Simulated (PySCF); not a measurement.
# SnSe: basis, grid and Hamiltonian

The method stays; parts of the set-up, such as the basis or the Hamiltonian, are changed.

Program: PySCF 2.14.0. Level of theory: method and basis as typed in the scripts. These are calculated values, not measurements.

10 further runs of the same task are left out: 3 for a known fault of the program, 7 that didn't finish.

## Step 1: Where the work starts

SnSe: 2 atoms, charge 0, spin multiplicity 1.

Bond lengths: Sn1–Se2 2.342 Å.

## Step 2: The base run

Contents of input.py:

```python
from pyscf import gto, scf

mol = gto.M(
    atom='Sn 0 0 0; Se 0 0 2.342',
    basis='sto-3g',
    charge=0,
    spin=0,
    symmetry=True,
    verbose=4,
)
mf = scf.RHF(mol)
mf.kernel()
mf.dip_moment()
print('orbital energies (hartree):', mf.mo_energy[..., max(0, mol.nelec[1]-3):mol.nelec[0]+3].round(4))
```

The run is started by

```console
OMP_NUM_THREADS=1 python input.py
```

The log of this run is left out.

It gives: E(SCF) = -8336.868701 Eh, 8 cycles, μ = 3.65 D.

No relativity is included for the heavy element. The bond length is a typed value, not an optimised one.

## Step 3: Spin-free X2C on

Variant 1 changes spin-free X2C: off → on.

input.py, as its differences from that of step 2:

```diff
@@ -11,2 +11,3 @@
 mf = scf.RHF(mol)
+mf = mf.sfx2c1e()
 mf.kernel()
```

The run is started by

```console
OMP_NUM_THREADS=1 python input.py
```

What it wrote (excerpt; [...] marks lines left out):

```text
[lines on the frontier levels of each cycle are left out]
PySCF version 2.14.0

[INPUT] verbose = 4
[INPUT] num. atoms = 2
[INPUT] num. electrons = 84
[INPUT] charge = 0
[INPUT] spin (= nelec alpha-beta = 2S) = 0
[INPUT] symmetry True subgroup None
[INPUT] Mole.unit = angstrom
[INPUT] Symbol           X                Y                Z      unit          X                Y                Z       unit  Magmom
[INPUT]  1 Sn     0.000000000000   0.000000000000   0.000000000000 AA    0.000000000000   0.000000000000   0.000000000000 Bohr   0.0
[INPUT]  2 Se     0.000000000000   0.000000000000   2.342000000000 AA    0.000000000000   0.000000000000   4.425738583731 Bohr   0.0

nuclear repulsion = 384.116677439795
point group symmetry = Coov
symmetry origin: [0.         0.         1.79137038]
symmetry axis x: [1. 0. 0.]
symmetry axis y: [0. 1. 0.]
symmetry axis z: [0. 0. 1.]
num. orbitals of irrep A1 = 19
num. orbitals of irrep E1x = 10
num. orbitals of irrep E1y = 10
num. orbitals of irrep E2x = 3
num. orbitals of irrep E2y = 3
number of shells = 19
number of NR pGTOs = 135
number of NR cGTOs = 45
basis = sto-3g
ecp = {}

******** <class 'pyscf.x2c.sfx2c1e.sfX2C1eSymAdaptedRHF'> ********
method = sfX2C1eSymAdaptedRHF
initial guess = minao
damping factor = 0
level_shift factor = 0
DIIS = <class 'pyscf.scf.diis.CDIIS'>
diis_start_cycle = 1
diis_space = 8
diis_damp = 0
SCF conv_tol = 1e-09
SCF conv_tol_grad = None
SCF max_cycles = 50
direct_scf = True
direct_scf_tol = 1e-13

******** <class 'pyscf.x2c.sfx2c1e.SpinFreeX2CHelper'> ********
approx = 1e
xuncontract = 1
Freeze 0 electrons in irreps []
    84 free electrons in irreps A1 E1x E1y E2x E2y
Set gradient conv threshold to 3.16228e-05
Initial guess from minao.
init E= -8441.77232895842
cycle= 1 E= -8462.69839084558  delta_E= -20.9  |g|= 0.408  |ddm|= 2.09
cycle= 2 E= -8462.69471098053  delta_E= 0.00368  |g|= 0.464  |ddm|= 1.91
cycle= 3 E= -8462.80479251852  delta_E= -0.11  |g|= 0.0285  |ddm|= 0.959
cycle= 4 E= -8462.80533591512  delta_E= -0.000543  |g|= 0.00592  |ddm|= 0.0882
cycle= 5 E= -8462.80537240693  delta_E= -3.65e-05  |g|= 0.00201  |ddm|= 0.0246
cycle= 6 E= -8462.80537860147  delta_E= -6.19e-06  |g|= 0.000528  |ddm|= 0.0122
cycle= 7 E= -8462.80537890937  delta_E= -3.08e-07  |g|= 2.88e-05  |ddm|= 0.00322
cycle= 8 E= -8462.80537890994  delta_E= -5.71e-10  |g|= 5.98e-06  |ddm|= 0.000132
Extra cycle  E= -8462.80537890997  delta_E= -3.27e-11  |g|= 2.78e-06  |ddm|= 2.04e-05
converged SCF energy = -8462.80537890997
Dipole moment(X, Y, Z, Debye): -0.00000,  0.00000, -3.67366
orbital energies (hartree): [-0.2222 -0.216  -0.216   0.151   0.151   0.3999]
```

Run time: 0.96 s. Hardware: 1 thread of Arm Neoverse V2, shared host; peak memory 0.14 GiB.

Outcome: E(SCF) = -8462.805379 Eh, 8 cycles, μ = 3.67 D.

## Step 4: Lanl2dz (core potential on)

Variant 2 changes basis set: sto-3g → lanl2dz; core potential: off → on. The core potential changes with it: totals don't compare.

input.py, as its differences from that of step 2:

```diff
@@ -4,3 +4,4 @@
     atom='Sn 0 0 0; Se 0 0 2.342',
-    basis='sto-3g',
+    basis='lanl2dz',
+    ecp={'Sn': 'lanl2dz', 'Se': 'lanl2dz'},
     charge=0,
```

The run is started by

```console
OMP_NUM_THREADS=1 python input.py
```

What it wrote (excerpt; [...] marks lines left out):

```text
[lines on the frontier levels of each cycle are left out]
PySCF version 2.14.0

[INPUT] verbose = 4
[INPUT] num. atoms = 2
[INPUT] num. electrons = 10
[INPUT] charge = 0
[INPUT] spin (= nelec alpha-beta = 2S) = 0
[INPUT] symmetry True subgroup None
[INPUT] Mole.unit = angstrom
[INPUT] Symbol           X                Y                Z      unit          X                Y                Z       unit  Magmom
[INPUT]  1 Sn     0.000000000000   0.000000000000   0.000000000000 AA    0.000000000000   0.000000000000   0.000000000000 Bohr   0.0
[INPUT]  2 Se     0.000000000000   0.000000000000   2.342000000000 AA    0.000000000000   0.000000000000   4.425738583731 Bohr   0.0

nuclear repulsion = 5.42282368150299
point group symmetry = Coov
symmetry origin: [0.         0.         1.79137038]
symmetry axis x: [1. 0. 0.]
symmetry axis y: [0. 1. 0.]
symmetry axis z: [0. 0. 1.]
num. orbitals of irrep A1 = 8
num. orbitals of irrep E1x = 4
num. orbitals of irrep E1y = 4
number of shells = 8
number of NR pGTOs = 24
number of NR cGTOs = 16
basis = lanl2dz
ecp = {'Sn': 'lanl2dz', 'Se': 'lanl2dz'}

******** <class 'pyscf.scf.hf_symm.SymAdaptedRHF'> ********
method = SymAdaptedRHF
initial guess = minao
damping factor = 0
level_shift factor = 0
DIIS = <class 'pyscf.scf.diis.CDIIS'>
diis_start_cycle = 1
diis_space = 8
diis_damp = 0
SCF conv_tol = 1e-09
SCF conv_tol_grad = None
SCF max_cycles = 50
direct_scf = True
direct_scf_tol = 1e-13
Freeze 0 electrons in irreps []
    10 free electrons in irreps A1 E1x E1y
Set gradient conv threshold to 3.16228e-05
Initial guess from minao.
init E= 9.88880267031372
cycle= 1 E= -12.2358615155445  delta_E= -22.1  |g|= 0.643  |ddm|= 4.23
cycle= 2 E= -12.2831093366824  delta_E= -0.0472  |g|= 0.172  |ddm|= 0.705
cycle= 3 E= -12.292295527256  delta_E= -0.00919  |g|= 0.104  |ddm|= 0.365
cycle= 4 E= -12.2984728825013  delta_E= -0.00618  |g|= 0.0112  |ddm|= 0.136
cycle= 5 E= -12.298610005885  delta_E= -0.000137  |g|= 0.00355  |ddm|= 0.0353
cycle= 6 E= -12.298634012271  delta_E= -2.4e-05  |g|= 0.00073  |ddm|= 0.0182
cycle= 7 E= -12.2986350439567  delta_E= -1.03e-06  |g|= 4.02e-05  |ddm|= 0.00449
cycle= 8 E= -12.2986350454341  delta_E= -1.48e-09  |g|= 4.06e-06  |ddm|= 0.000154
cycle= 9 E= -12.2986350454522  delta_E= -1.81e-11  |g|= 4.17e-07  |ddm|= 2.09e-05
Extra cycle  E= -12.2986350454523  delta_E= -1.35e-13  |g|= 1.53e-07  |ddm|= 1e-06
converged SCF energy = -12.2986350454523
Dipole moment(X, Y, Z, Debye):  0.00000,  0.00000, -4.57425
orbital energies (hartree): [-0.3411 -0.3336 -0.3336 -0.0077 -0.0077  0.1144]
```

It took 0.56 s on 1 thread of Arm Neoverse V2, shared host.

Result: E(SCF) = -12.298635 Eh, 9 cycles, μ = 4.57 D.

## Step 5: Side by side

```tsv
run	E(SCF) (hartree)	from base (eV)	cycles	gap (eV)	SCF dipole (D)	functions
base	-8336.868701	0	8	10.03	3.65	45
spin-free X2C on	-8462.805379	-3426.9116	8	9.99	3.67	45
lanl2dz (core potential on)	-12.298635	not comparable	9	8.87	4.57	16
```

Wall time on 1 thread of Arm Neoverse V2, shared host, start-up included: base 0.85 s; spin-free X2C on 0.96 s; lanl2dz (core potential on) 0.56 s.

**Reading.** Scalar relativity lowers the total energy by 3426.91 eV, nearly all of it in the inner shells; a basis contracted without relativity catches only part of it.
